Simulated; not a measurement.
# Hf: what a guessed cell relaxes into

Aim: relax a trial structure of Hf and see where it ends.

Method: DFT PBE, scalar-relativistic, plane waves, PAW.

### 1 Starting point

Symmetry: P6/mmm, No. 191, hexagonal system. The conventional cell has a = 3.103 Å, b = 3.103 Å, c = 14.000 Å, α = 90.00°, β = 90.00°, γ = 120.00°. Hf (site symmetry 6/mmm) is surrounded by 6 Hf at 3.10 Å.

Coordinates:

```cif
data_structure
_symmetry_space_group_name_H-M 'P6/mmm'
_symmetry_Int_Tables_number 191
_cell_length_a 3.1025
_cell_length_b 3.1025
_cell_length_c 14.0000
_cell_angle_alpha 90.000
_cell_angle_beta 90.000
_cell_angle_gamma 120.000
_cell_volume 116.70
loop_
_atom_site_label
_atom_site_type_symbol
_atom_site_symmetry_multiplicity
_atom_site_Wyckoff_symbol
_atom_site_fract_x
_atom_site_fract_y
_atom_site_fract_z
_atom_site_occupancy
Hf1 Hf 1 b 0.00000 0.00000 0.50000 1
```

The cell is invented: random sheet by layer group and Wyckoff sites. Lengths come from tabulated atomic sizes and are only a guess.

Only a and b are periodic; c spans vacuum, so the box's volume, pressure and space group aren't properties of the sheet.

### 2 A first look at the guess

Contents of input.yaml:

```yaml
crystal:
  lattice:
    - [3.1025, 0.0, 0.0]
    - [-1.55125, 2.686844, 0.0]
    - [0.0, 0.0, 14.0]
  atoms:
    - { symbol: Hf, position: [0.0, 0.0, 0.5] }
  periodic: [true, true, false]
basis:
  ecutwfc: 420
kpoints:
  mp_grid: { grid: [6, 6, 1] }
hamiltonian:
  xc: pbe
scf:
  occupations: { method: gaussian, width: 0.1 }
  lower_state_search: "off"
output:
  forces: true
  stress: true
  eigenvalues: true
```

Launch:

```
dft run input.yaml --threads 1 --pin off --max-ram 2048MiB --backend cpu --events-out ev --progress --plain --runs-dir out
```

Output, cut to the lines that bear on the results:

```text
Warning: crystal.periodic: the lattice vector that does not repeat stood 0.000° off the slab's normal, 14.000 Å along it as the deck builds it. The run solves the slab on a vector along the normal, 23.800 Å long, with every atom where it was (on the deck's vector they left 14.00 Å outside [...]
Warning: RAYON_NUM_THREADS=1 ignored (pool sized by the plan → 1); use --threads N
[...]
Pseudopotentials: kind: paw
Pseudopotential: Hf, paw, valence charge 26, recommended cutoff 420 eV (normal), Hf.paw
Functional definition: PBE
[...]
Crystal: 1 atoms, lattice volume = 198.395 Å³
Basis set: ecut = 420 eV, 3859 PW (Γ), exchange–correlation on 48×48×320 points (8 copies of the dense FFT grid, shifted against one another)
Bands: 17, of which v1, the nominal top of the filled ones, is band 13 counted from 1 (12 counted from 0)
Symmetry: 24 space group operations
[...]
SCF iter   8: F=-15719.098779 eV  HF=-15719.098779 eV  |F-HF|=1.72e-7  |Δ(HF+E_count)|=   1.15e-6  Δρ=3.35e-6  dr2=3.41e-8  ethr=3.85e-10  ⟨swp⟩=10.7  Hψ=705  notcnv=0
[...]
SCF converged after 8 iterations
Free energy (F): -15719.098779 eV
[...]
E sigma→0 (E₀):  -15719.089528 eV
Entropy (-TS):   -0.018502 eV (-18.502 meV/atom)
Fermi energy:    -4.168922 eV
[...]
--- Forces (eV/Å), atoms counted from 1 ---
  atom   1  Hf    -0.00000000    -0.00000000     0.00000000
[...]
--- 2D stress c σ (N/m, compression-positive) ---
       -4.955365       0.000000       0.000000
       -0.000000      -4.955365       0.000000
        0.000000       0.000000       0.000000
  P = ½ c Tr σ = -4.9554 N/m
--- Band table (eV; the first three rows and the last of 7) ---
  k-point 0: bands = ["-66.5177", "-35.3502", "-34.7074", "-34.7074", "-16.5435", "-16.4830", "-16.4828", "-16.4828", "-16.4566", "-16.4566", "-16.3846", "-9.5178", "-4.3259", "-3.9897", "-2.6206", "-2.6206", "-0.2686"]
[...]
```

It took 1.9 s on 1 thread of Arm Neoverse V1, shared host; peak memory 0.36 GiB.

The probe gives largest force 0.00 eV/Å, gap on this mesh none (metal). A cheap, loose relaxation comes first.

### 3 Coarse relaxation

input.yaml: that of step 2 with these lines changed.

```diff
@@ -21 +21,6 @@
   eigenvalues: true
+relax:
+  adjacent_minimum: "off"
+  f_tol: 0.04
+  max_steps: 70
+  cell: { stress_2d_tol: 0.16 }
```

Launch:

```
dft run input.yaml --threads 1 --pin off --max-ram 2048MiB --backend cpu --events-out ev --progress --plain --runs-dir out
```

Output:

```text
Warning: crystal.periodic: the lattice vector that does not repeat stood 0.000° off the slab's normal, 14.000 Å along it as the deck builds it. The run solves the slab on a vector along the normal, 23.800 Å long, with every atom where it was (on the deck's vector they left 14.00 Å outside them, and the widest stretch free of ions among them is 0.00 Å). A fractional position that the run reports is one of the run's cell, which starts as this one, and not of the deck's: it goes into a deck with that cell's vectors. The slab on that cell runs as it stands in a deck that lists each atom with its symbol and moment, types crystal.periodic and leaves out crystal.checkpoint, crystal.saddle_side, crystal.structure_sha256, crystal.space_group, crystal.setting, crystal.reduce_to_primitive, crystal.supercell, crystal.defects and each atom's wyckoff. Where those keys changed the vectors of the plane, lay the indices of each lattice_plane and lattice_line anew on these rows. Along the normal they count this vector already. An outside_sphere can name other atoms there (type this run's as sites). In the order of the run's atom list the slab is: crystal.lattice: [[3.1025, 0.0, 0.0], [-1.55125, 2.686844, 0.0], [0.0, -0.0, 23.8]]; position: [0.0, 0.0, 0.29411764705882354];
Warning: RAYON_NUM_THREADS=1 ignored (pool sized by the plan → 1); use --threads N
crystal.periodic: the lattice vector that does not repeat stood 0.000° off the slab's normal, 14.000 Å along it as the deck builds it. The run solves the slab on a vector along the normal, 23.800 Å long, with every atom where it was (on the deck's vector they left 14.00 Å outside them, and the widest stretch free of ions among them is 0.00 Å). A fractional position that the run reports is one of the run's cell, which starts as this one, and not of the deck's: it goes into a deck with that cell's vectors. The slab on that cell runs as it stands in a deck that lists each atom with its symbol and moment, types crystal.periodic and leaves out crystal.checkpoint, crystal.saddle_side, crystal.structure_sha256, crystal.space_group, crystal.setting, crystal.reduce_to_primitive, crystal.supercell, crystal.defects and each atom's wyckoff. Where those keys changed the vectors of the plane, lay the indices of each lattice_plane and lattice_line anew on these rows. Along the normal they count this vector already. An outside_sphere can name other atoms there (type this run's as sites). In the order of the run's atom list the slab is: crystal.lattice: [[3.1025, 0.0, 0.0], [-1.55125, 2.686844, 0.0], [0.0, -0.0, 23.8]]; position: [0.0, 0.0, 0.29411764705882354];
Engine: dft, aarch64-unknown-linux-gnu
[... 3 set-up lines as earlier in the session ...]
  parameter kappa = 0.804
  parameter beta = 0.06672455060314922
  exchange = pbe_x(kappa = kappa, mu = beta*pi^2/3)
  correlation = pbe_c(beta = beta)
Crystal: 1 atoms, lattice volume = 198.395 Å³
Basis set: ecut = 420 eV, 3859 PW (Γ), exchange–correlation on 48×48×320 points (8 copies of the dense FFT grid, shifted against one another)
Bands: 17, of which v1, the nominal top of the filled ones, is band 13 counted from 1 (12 counted from 0)
[... 1 set-up line as earlier in the session ...]
Space group: P6/mmm (ITA 191), of the structure as read, at distance tolerance 5.8e-5 Å
k-points: 7 of 36
Non-local potential: Hf, projectors of the file, l = 0: 3, l = 1: 2, l = 2: 2, l = 3: 3
PAW form: soft (Blöchl's): semilocal exchange-correlation on the pseudo side does not see the compensation charge
PAW one-centre angular grid: Hf, 590 points (default); XC on 64 Gauss nodes
Initial density: superposition of atomic densities (neutral atoms: chi_scale 0, normalization atom), corrected by the library's trained network
Initial wavefunctions: pseudopotential atomic-orbital guess
Functional: x = pbe(κ = 0.804, μ = 0.2195149727645171), c = pbe(β = 0.06672455060314922)
SCF iter   1: F=—  HF=-15719.102510 eV  |F-HF|=—  |Δ(HF+E_count)|=         —  Δρ=5.06e-3  dr2=6.36e-2  ethr=1.77e-3  ⟨swp⟩=8.1  Hψ=690  notcnv=0
preconditioner: auto → LDOS  [metal: Δε(μ)=0.080 eV  Ē_g=12.230 eV  σ=0.100 eV  W_gap=0.42  n_scr=14 (ndim 8)  ℏωp=11.2 eV  f_vac=0.795  D(μ)=4.07/eV (n_scr^D=14)  β→1.0]
SCF iter   2: F=—  HF=-15719.092909 eV  |F-HF|=—  |Δ(HF+E_count)|=   9.60e-3  Δρ=2.16e-3  dr2=9.04e-3  ethr=2.44e-4  ⟨swp⟩=3.0  Hψ=266  notcnv=0
SCF iter   3: F=—  HF=-15719.098267 eV  |F-HF|=—  |Δ(HF+E_count)|=   5.36e-3  Δρ=7.03e-4  dr2=1.89e-3  ethr=3.48e-5  ⟨swp⟩=3.3  Hψ=196  notcnv=0
SCF iter   4: F=—  HF=-15719.098711 eV  |F-HF|=—  |Δ(HF+E_count)|=   4.44e-4  Δρ=2.36e-4  dr2=1.59e-4  ethr=7.25e-6  ⟨swp⟩=2.7  Hψ=202  notcnv=0
SCF iter   5: F=—  HF=-15719.098773 eV  |F-HF|=—  |Δ(HF+E_count)|=   6.27e-5  Δρ=7.78e-5  dr2=1.83e-5  ethr=6.12e-7  ⟨swp⟩=3.4  Hψ=267  notcnv=0
SCF iter   6: F=—  HF=-15719.098776 eV  |F-HF|=—  |Δ(HF+E_count)|=   2.22e-6  Δρ=2.26e-5  dr2=2.25e-6  ethr=7.05e-8  ⟨swp⟩=2.7  Hψ=237  notcnv=0
SCF iter   7: F=—  HF=-15719.098777 eV  |F-HF|=—  |Δ(HF+E_count)|=   1.90e-6  Δρ=1.02e-5  dr2=4.22e-7  ethr=8.66e-9  ⟨swp⟩=3.3  Hψ=261  notcnv=0
SCF iter   8: F=-15719.098779 eV  HF=-15719.098779 eV  |F-HF|=1.72e-7  |Δ(HF+E_count)|=   1.15e-6  Δρ=3.35e-6  dr2=3.41e-8  ethr=3.85e-10  ⟨swp⟩=10.7  Hψ=705  notcnv=0
SCF 1 converged in 8 iterations: F = -15719.098779 eV  dr2 = 3.41e-8
relax step   1: F+E_penalty+E_count = -15719.09877874 eV  Δ(F+E_penalty+E_count) = +0.000e0 eV  max|allowed force component| = 0.000e0 eV/Å  Δτ_max = 0.0000 Å  P = -4.955 N/m  Ω = 198.395 Å³  fix = [c, alpha, beta]  reactions: c +0.000 N/m  (8 SCF iters, dr2 threshold 1.00e-7 eV, accepted)
Crystal: 1 atoms, lattice volume = 179.129 Å³
Basis set: ecut = 420 eV, 3463 PW (Γ), exchange–correlation on 48×48×320 points (8 copies of the dense FFT grid, shifted against one another)
Initial density: handed on by an earlier stage of this run
Initial wavefunctions: those handed on with the density
iter 1 solved again at ethr=2.15e-4 eV; its pass at ethr=3.10e-3 eV (dr2=5.58e-2 eV) is discarded
SCF iter   1: F=—  HF=-15719.291424 eV  |F-HF|=—  |Δ(HF+E_count)|=         —  Δρ=3.09e-3  dr2=5.73e-2  ethr=2.15e-4  ⟨swp⟩=2.3  Hψ=933  notcnv=0
preconditioner: auto → LDOS  [insulator: Δε(μ)=0.368 eV  Ē_g=12.447 eV  σ=0.100 eV  W_gap=0.55  n_scr=14 (ndim 8)  ℏωp=11.8 eV  f_vac=0.789  D(μ)=3.38/eV (n_scr^D=12)  ε∞_Penn≈1.9  β→1.0]
SCF iter   2: F=—  HF=-15719.276413 eV  |F-HF|=—  |Δ(HF+E_count)|=   1.50e-2  Δρ=1.46e-3  dr2=2.49e-3  ethr=2.15e-4  ⟨swp⟩=2.6  Hψ=181  notcnv=0
SCF iter   3: F=—  HF=-15719.278961 eV  |F-HF|=—  |Δ(HF+E_count)|=   2.55e-3  Δρ=3.28e-4  dr2=4.95e-4  ethr=9.58e-6  ⟨swp⟩=3.1  Hψ=266  notcnv=0
SCF iter   4: F=—  HF=-15719.279057 eV  |F-HF|=—  |Δ(HF+E_count)|=   9.56e-5  Δρ=1.00e-4  dr2=1.34e-4  ethr=1.90e-6  ⟨swp⟩=2.7  Hψ=173  notcnv=0
SCF iter   5: F=—  HF=-15719.279041 eV  |F-HF|=—  |Δ(HF+E_count)|=   1.58e-5  Δρ=7.17e-5  dr2=2.60e-5  ethr=5.15e-7  ⟨swp⟩=2.6  Hψ=207  notcnv=0
SCF iter   6: F=—  HF=-15719.279077 eV  |F-HF|=—  |Δ(HF+E_count)|=   3.64e-5  Δρ=8.38e-5  dr2=1.57e-5  ethr=1.00e-7  ⟨swp⟩=3.3  Hψ=284  notcnv=0
SCF iter   7: F=—  HF=-15719.279064 eV  |F-HF|=—  |Δ(HF+E_count)|=   1.37e-5  Δρ=1.21e-5  dr2=2.55e-7  ethr=6.02e-8  ⟨swp⟩=3.0  Hψ=256  notcnv=0
iter 8 did not close the SCF: its close was put off until two iterations running show no level that it waits for move by more than its bar (scf_convergence_deferred on its scf_iter line)
SCF iter   8: F=-15719.279064 eV  HF=-15719.279064 eV  |F-HF|=2.40e-8  |Δ(HF+E_count)|=   1.26e-7  Δρ=3.41e-6  dr2=1.51e-8  ethr=3.85e-10  ⟨swp⟩=11.6  Hψ=764  notcnv=0
iter 9 did not close the SCF: its close was put off until two iterations running show no level that it waits for move by more than its bar (scf_convergence_deferred on its scf_iter line)
SCF iter   9: F=-15719.279064 eV  HF=-15719.279064 eV  |F-HF|=1.53e-10  |Δ(HF+E_count)|=   4.02e-9  Δρ=3.46e-7  dr2=5.73e-10  ethr=5.80e-11  ⟨swp⟩=3.9  Hψ=525  notcnv=0
SCF iter  10: F=-15719.279064 eV  HF=-15719.279064 eV  |F-HF|=6.37e-11  |Δ(HF+E_count)|=  6.28e-10  Δρ=5.68e-8  dr2=9.53e-12  ethr=2.20e-12  ⟨swp⟩=3.0  Hψ=501  notcnv=0
SCF 2 converged in 10 iterations: F = -15719.279064 eV  dr2 = 9.53e-12
relax step   2: F+E_penalty+E_count = -15719.27906371 eV  Δ(F+E_penalty+E_count) = -1.803e-1 eV  max|allowed force component| = 0.000e0 eV/Å  Δτ_max = 0.0000 Å  P = -1.721 N/m  Ω = 179.129 Å³  energy of the carried Pulay correction = +5.531e-4 eV  fix = [c, alpha, beta]  reactions: c +0.000 N/m  (10 SCF iters, dr2 threshold 1.00e-7 eV, accepted)
Crystal: 1 atoms, lattice volume = 170.004 Å³
Basis set: ecut = 420 eV, 3307 PW (Γ), exchange–correlation on 48×48×320 points (8 copies of the dense FFT grid, shifted against one another)
iter 1 solved again at ethr=1.21e-4 eV; its pass at ethr=3.10e-3 eV (dr2=3.15e-2 eV) is discarded
SCF iter   1: F=—  HF=-15719.299226 eV  |F-HF|=—  |Δ(HF+E_count)|=         —  Δρ=2.37e-3  dr2=3.24e-2  ethr=1.21e-4  ⟨swp⟩=3.0  Hψ=869  notcnv=0
preconditioner: auto → LDOS  [insulator: Δε(μ)=0.401 eV  Ē_g=12.528 eV  σ=0.100 eV  W_gap=0.55  n_scr=14 (ndim 8)  ℏωp=12.1 eV  f_vac=0.791  D(μ)=3.26/eV (n_scr^D=14)  ε∞_Penn≈1.9  β→1.0]
SCF iter   2: F=—  HF=-15719.286902 eV  |F-HF|=—  |Δ(HF+E_count)|=   1.23e-2  Δρ=1.12e-3  dr2=1.89e-3  ethr=1.21e-4  ⟨swp⟩=2.7  Hψ=170  notcnv=0
SCF iter   3: F=—  HF=-15719.288867 eV  |F-HF|=—  |Δ(HF+E_count)|=   1.96e-3  Δρ=3.31e-4  dr2=7.67e-4  ethr=7.26e-6  ⟨swp⟩=2.9  Hψ=243  notcnv=0
SCF iter   4: F=—  HF=-15719.288936 eV  |F-HF|=—  |Δ(HF+E_count)|=   6.98e-5  Δρ=2.81e-4  dr2=1.62e-4  ethr=2.95e-6  ⟨swp⟩=3.1  Hψ=260  notcnv=0
SCF iter   5: F=—  HF=-15719.288808 eV  |F-HF|=—  |Δ(HF+E_count)|=   1.29e-4  Δρ=1.06e-4  dr2=4.99e-5  ethr=6.24e-7  ⟨swp⟩=2.9  Hψ=244  notcnv=0
SCF iter   6: F=—  HF=-15719.288820 eV  |F-HF|=—  |Δ(HF+E_count)|=   1.26e-5  Δρ=4.63e-5  dr2=9.76e-6  ethr=1.92e-7  ⟨swp⟩=3.3  Hψ=254  notcnv=0
SCF iter   7: F=—  HF=-15719.288823 eV  |F-HF|=—  |Δ(HF+E_count)|=   2.75e-6  Δρ=1.28e-5  dr2=3.33e-7  ethr=3.75e-8  ⟨swp⟩=2.6  Hψ=222  notcnv=0
SCF iter   8: F=-15719.288823 eV  HF=-15719.288823 eV  |F-HF|=2.64e-8  |Δ(HF+E_count)|=   3.00e-7  Δρ=2.86e-6  dr2=1.08e-8  ethr=3.85e-10  ⟨swp⟩=11.3  Hψ=767  notcnv=0
SCF 3 converged in 8 iterations: F = -15719.288823 eV  dr2 = 1.08e-8
relax step   3: F+E_penalty+E_count = -15719.28882346 eV  Δ(F+E_penalty+E_count) = -9.760e-3 eV  max|allowed force component| = 0.000e0 eV/Å  Δτ_max = 0.0000 Å  P = +1.065 N/m  Ω = 170.004 Å³  energy of the carried Pulay correction = +8.353e-4 eV  fix = [c, alpha, beta]  reactions: c +0.000 N/m  (8 SCF iters, dr2 threshold 1.00e-7 eV, accepted)
Crystal: 1 atoms, lattice volume = 173.408 Å³
Basis set: ecut = 420 eV, 3367 PW (Γ), exchange–correlation on 48×48×320 points (8 copies of the dense FFT grid, shifted against one another)
iter 1 solved again at ethr=2.38e-5 eV; its pass at ethr=3.10e-3 eV (dr2=6.18e-3 eV) is discarded
SCF iter   1: F=—  HF=-15719.294785 eV  |F-HF|=—  |Δ(HF+E_count)|=         —  Δρ=9.92e-4  dr2=6.00e-3  ethr=2.38e-5  ⟨swp⟩=2.3  Hψ=789  notcnv=0
preconditioner: auto → LDOS  [insulator: Δε(μ)=0.130 eV  Ē_g=12.376 eV  σ=0.100 eV  W_gap=0.55  n_scr=14 (ndim 8)  ℏωp=12.0 eV  f_vac=0.795  D(μ)=2.56/eV (n_scr^D=12)  ε∞_Penn≈1.9  β→1.0]
SCF iter   2: F=—  HF=-15719.292812 eV  |F-HF|=—  |Δ(HF+E_count)|=   1.97e-3  Δρ=4.81e-4  dr2=3.47e-4  ethr=2.31e-5  ⟨swp⟩=2.3  Hψ=159  notcnv=0
SCF iter   3: F=—  HF=-15719.293092 eV  |F-HF|=—  |Δ(HF+E_count)|=   2.80e-4  Δρ=1.37e-4  dr2=1.10e-4  ethr=1.34e-6  ⟨swp⟩=2.9  Hψ=216  notcnv=0
SCF iter   4: F=—  HF=-15719.293109 eV  |F-HF|=—  |Δ(HF+E_count)|=   1.74e-5  Δρ=1.36e-4  dr2=3.98e-5  ethr=4.23e-7  ⟨swp⟩=3.0  Hψ=262  notcnv=0
SCF iter   5: F=—  HF=-15719.293082 eV  |F-HF|=—  |Δ(HF+E_count)|=   2.76e-5  Δρ=3.35e-5  dr2=8.68e-6  ethr=1.53e-7  ⟨swp⟩=2.9  Hψ=244  notcnv=0
SCF iter   6: F=—  HF=-15719.293081 eV  |F-HF|=—  |Δ(HF+E_count)|=   3.80e-7  Δρ=1.62e-5  dr2=1.55e-6  ethr=3.34e-8  ⟨swp⟩=3.0  Hψ=209  notcnv=0
SCF iter   7: F=-15719.293082 eV  HF=-15719.293082 eV  |F-HF|=5.14e-8  |Δ(HF+E_count)|=   4.45e-7  Δρ=4.46e-6  dr2=5.16e-8  ethr=3.85e-10  ⟨swp⟩=9.4  Hψ=845  notcnv=0
SCF 4 converged in 7 iterations: F = -15719.293082 eV  dr2 = 5.16e-8
relax step   4: F+E_penalty+E_count = -15719.29308198 eV  Δ(F+E_penalty+E_count) = -4.259e-3 eV  max|allowed force component| = 0.000e0 eV/Å  Δτ_max = 0.0000 Å  P = -0.069 N/m  Ω = 173.408 Å³  energy of the carried Pulay correction = +7.284e-4 eV  fix = [c, alpha, beta]  reactions: c +0.000 N/m  (7 SCF iters, dr2 threshold 1.00e-7 eV, accepted)
Basis set: ecut = 420 eV, 3367 PW (Γ), exchange–correlation on 40×40×320 points (8 copies of the dense FFT grid, shifted against one another)
Initial wavefunctions: pseudopotential atomic-orbital guess (no wavefunctions were taken with the density)
iter 1 solved again at ethr=1.12e-7 eV; its pass at ethr=3.10e-3 eV (dr2=2.90e-5 eV) is discarded
SCF iter   1: F=—  HF=-15719.292524 eV  |F-HF|=—  |Δ(HF+E_count)|=         —  Δρ=4.23e-5  dr2=4.40e-7  ethr=1.12e-7  ⟨swp⟩=6.6  Hψ=1343  notcnv=0
preconditioner: auto → LDOS  [insulator: Δε(μ)=0.114 eV  Ē_g=12.399 eV  σ=0.100 eV  W_gap=0.50  n_scr=14 (ndim 8)  ℏωp=12.0 eV  f_vac=0.794  D(μ)=2.58/eV (n_scr^D=12)  ε∞_Penn≈1.9  β→1.0]
SCF iter   2: F=—  HF=-15719.292531 eV  |F-HF|=—  |Δ(HF+E_count)|=   7.84e-6  Δρ=5.41e-5  dr2=3.64e-6  ethr=1.69e-9  ⟨swp⟩=5.0  Hψ=382  notcnv=0
SCF iter   3: F=—  HF=-15719.292523 eV  |F-HF|=—  |Δ(HF+E_count)|=   8.15e-6  Δρ=1.36e-5  dr2=3.74e-7  ethr=1.69e-9  ⟨swp⟩=4.0  Hψ=347  notcnv=0
SCF iter   4: F=—  HF=-15719.292523 eV  |F-HF|=—  |Δ(HF+E_count)|=   1.68e-7  Δρ=1.23e-6  dr2=4.21e-9  ethr=1.44e-9  ⟨swp⟩=2.7  Hψ=234  notcnv=0
SCF iter   5: F=—  HF=-15719.292523 eV  |F-HF|=—  |Δ(HF+E_count)|=   8.17e-9  Δρ=4.88e-7  dr2=1.28e-9  ethr=1.62e-11  ⟨swp⟩=4.7  Hψ=345  notcnv=0
SCF iter   6: F=—  HF=-15719.292523 eV  |F-HF|=—  |Δ(HF+E_count)|=  3.37e-10  Δρ=1.60e-7  dr2=1.63e-10  ethr=4.92e-12  ⟨swp⟩=2.6  Hψ=195  notcnv=0
SCF iter   7: F=-15719.292523 eV  HF=-15719.292523 eV  |F-HF|=9.09e-12  |Δ(HF+E_count)|=  2.16e-10  Δρ=5.13e-8  dr2=9.59e-12  ethr=1.00e-12  ⟨swp⟩=10.3  Hψ=691  notcnv=0
SCF 5 converged in 7 iterations: F = -15719.292523 eV  dr2 = 9.59e-12
relax step   5: F+E_penalty+E_count = -15719.29252311 eV  Δ(F+E_penalty+E_count) = +5.589e-4 eV  max|allowed force component| = 0.000e0 eV/Å  Δτ_max = 0.0000 Å  P = -0.073 N/m  Ω = 173.408 Å³  fix = [c, alpha, beta]  reactions: c +0.000 N/m  stress off target by 7.34e-2 N/m on what of the cell is left free  SCF on the basis re-selected at this cell (its energy is not comparable with the rows above)  (7 SCF iters)
basis re-selected at this cell: Δ(F+E_penalty+E_count) = +5.589e-4 eV, ΔP = -0.005 N/m vs the last step (what re-selecting the basis moved, of the pressure what is left beyond the Pulay correction that the steps carried, after the strain that the cell walked since its last selection, with what the two solves' SCF thresholds leave and, on support functions, any second-order correction that the steps lacked; it is no measure of the basis error at this ecutwfc). The dense FFT grid was sized anew with the basis: this SCF ran on 20×20×160 points, the steps before it on 24×24×160, so part of this shift can come from that change (see relax.cell in the input reference). This SCF's stress stands 7.34e-2 N/m from its target on what of the cell is left free (relax.cell.stress_2d_tol is 1.60e-1 N/m) and its largest allowed force component is 0.00e0 eV/Å (relax.f_tol is 4.00e-2 eV/Å): within both
SCF converged after 7 iterations
Free energy (F): -15719.292523 eV
Harris-Foulkes:  -15719.292523 eV  (|F-HF|=9.09e-12)
Internal energy: -15719.279609 eV  (E = F + TS)
E sigma→0 (E₀):  -15719.286066 eV
Entropy (-TS):   -0.012914 eV (-12.914 meV/atom)
Fermi energy:    -4.347811 eV
--- Per-component energies (eV) ---
  E_band       = -592.569768
  E_kinetic    = 426.483352
  E_local      = -50223.146411  (includes V_loc(G=0)·N_el)
  E_nonlocal   = -1244.414659
  E_hartree    = 24646.070301
  E_xc         = -299.497348
  E_vxc        = -265.355702  (∫ρ·V_xc dr)
  E_paw        = -6927.816588  (= ΣΔE_a)
  E_vpaw       = 1421.722442  (= ΣTr[D̂ρ^β])
  E_aug_tail   = -0.000001  (compensation charges beyond the density's cutoff)
  E_ewald      = 17903.041745
  E_smearing   = -0.012914  (= −TS)
  E_closure    = 0.000000  (closes the sum)
  Σ components = -15719.292523   (vs F -15719.292523, Δ=0.00e0)
--- Forces (eV/Å), atoms counted from 1 ---
  atom   1  Hf     0.00000000     0.00000000     0.00000000
  max |Σ_I F_I| component: 1.31e-30 eV/Å
--- 2D stress c σ (N/m, compression-positive) ---
       -0.073430       0.000000       0.000000
        0.000000      -0.073430       0.000000
        0.000000       0.000000       0.000000
  P = ½ c Tr σ = -0.0734 N/m
--- Band table (eV; the first three rows and the last of 7) ---
  k-point 0: bands = ["-66.2967", "-35.1500", "-34.2495", "-34.2495", "-16.2761", "-16.2721", "-16.1904", "-16.1904", "-16.1843", "-16.1843", "-16.0971", "-9.9872", "-4.7813", "-4.1853", "-2.5606", "-2.5606", "-0.3067"]
  k-point 1: bands = ["-66.2660", "-35.0985", "-34.6089", "-34.3296", "-16.2608", "-16.2492", "-16.2042", "-16.1925", "-16.1898", "-16.1787", "-16.1286", "-8.8439", "-4.3627", "-4.2493", "-3.4695", "-1.4768", "-0.1969"]
  k-point 2: bands = ["-66.2040", "-35.2796", "-34.9938", "-34.4863", "-16.2443", "-16.2399", "-16.2196", "-16.1885", "-16.1854", "-16.1646", "-16.1551", "-7.2136", "-5.0857", "-3.9941", "-2.1834", "0.0132", "0.5599"]
  k-point 6: bands = ["-66.1571", "-35.1994", "-35.1994", "-34.9143", "-16.2390", "-16.2325", "-16.2325", "-16.2135", "-16.1722", "-16.1722", "-16.1397", "-4.0362", "-4.0362", "-3.9573", "-3.9573", "-1.5485", "3.9000"]
--- Relaxed structure (4 steps of the walk, 4 accepted, 1 SCFs on fresh bases) ---
  F+E_penalty+E_count = -15719.29252311 eV   max|allowed force component| = 0.000e0 eV/Å   (the final SCF, on the basis selected at the relaxed cell)
  cell:  # Å, volume = 173.4084 Å³
    - [2.900555772708928, -2.1855828643714528e-33, 0.0]
    - [-1.450277886354464, 2.511954984259534, 0.0]
    - [0.0, 0.0, 23.8]
  atoms:
    - { symbol: Hf, position: [0.0, 0.0, 0.2941176470588235] }
```

It took 11 s on 1 thread of Arm Neoverse V1, shared host; peak memory 0.38 GiB.

Step by step:

| step | energy from step 1 (eV/cell) | largest force component (eV/Å) | area (Å²) |
| --- | --- | --- | --- |
| 1 | 0.0000 | 0.0000 | 8.336 |
| 2 | -0.1803 | 0.0000 | 7.526 |
| 3 | -0.1900 | 0.0000 | 7.143 |
| 4 | -0.1943 | 0.0000 | 7.286 |
| 5 | -0.1937 | 0.0000 | 7.286 |

Step 1 is the start. The plane-wave basis is chosen anew at step 5, where the geometry repeats and the energy can jump. The program itself set the box along c to 23.8 Å, to cut off the images.

|  | before | after |
| --- | --- | --- |
| a (Å) | 3.103 | 2.901 |
| b (Å) | 3.103 | 2.901 |
| γ (°) | 120.0 | 120.0 |
| area (Å²/atom) | 8.34 | 7.29 |
| thickness between outermost nuclei (Å) | 0.00 | 0.00 |
| shortest distance (Å) | 3.103 | 2.901 |
| layer group | p6/mmm (No. 80) | p6/mmm (No. 80) |

(Part 1 of 2 ends here.)
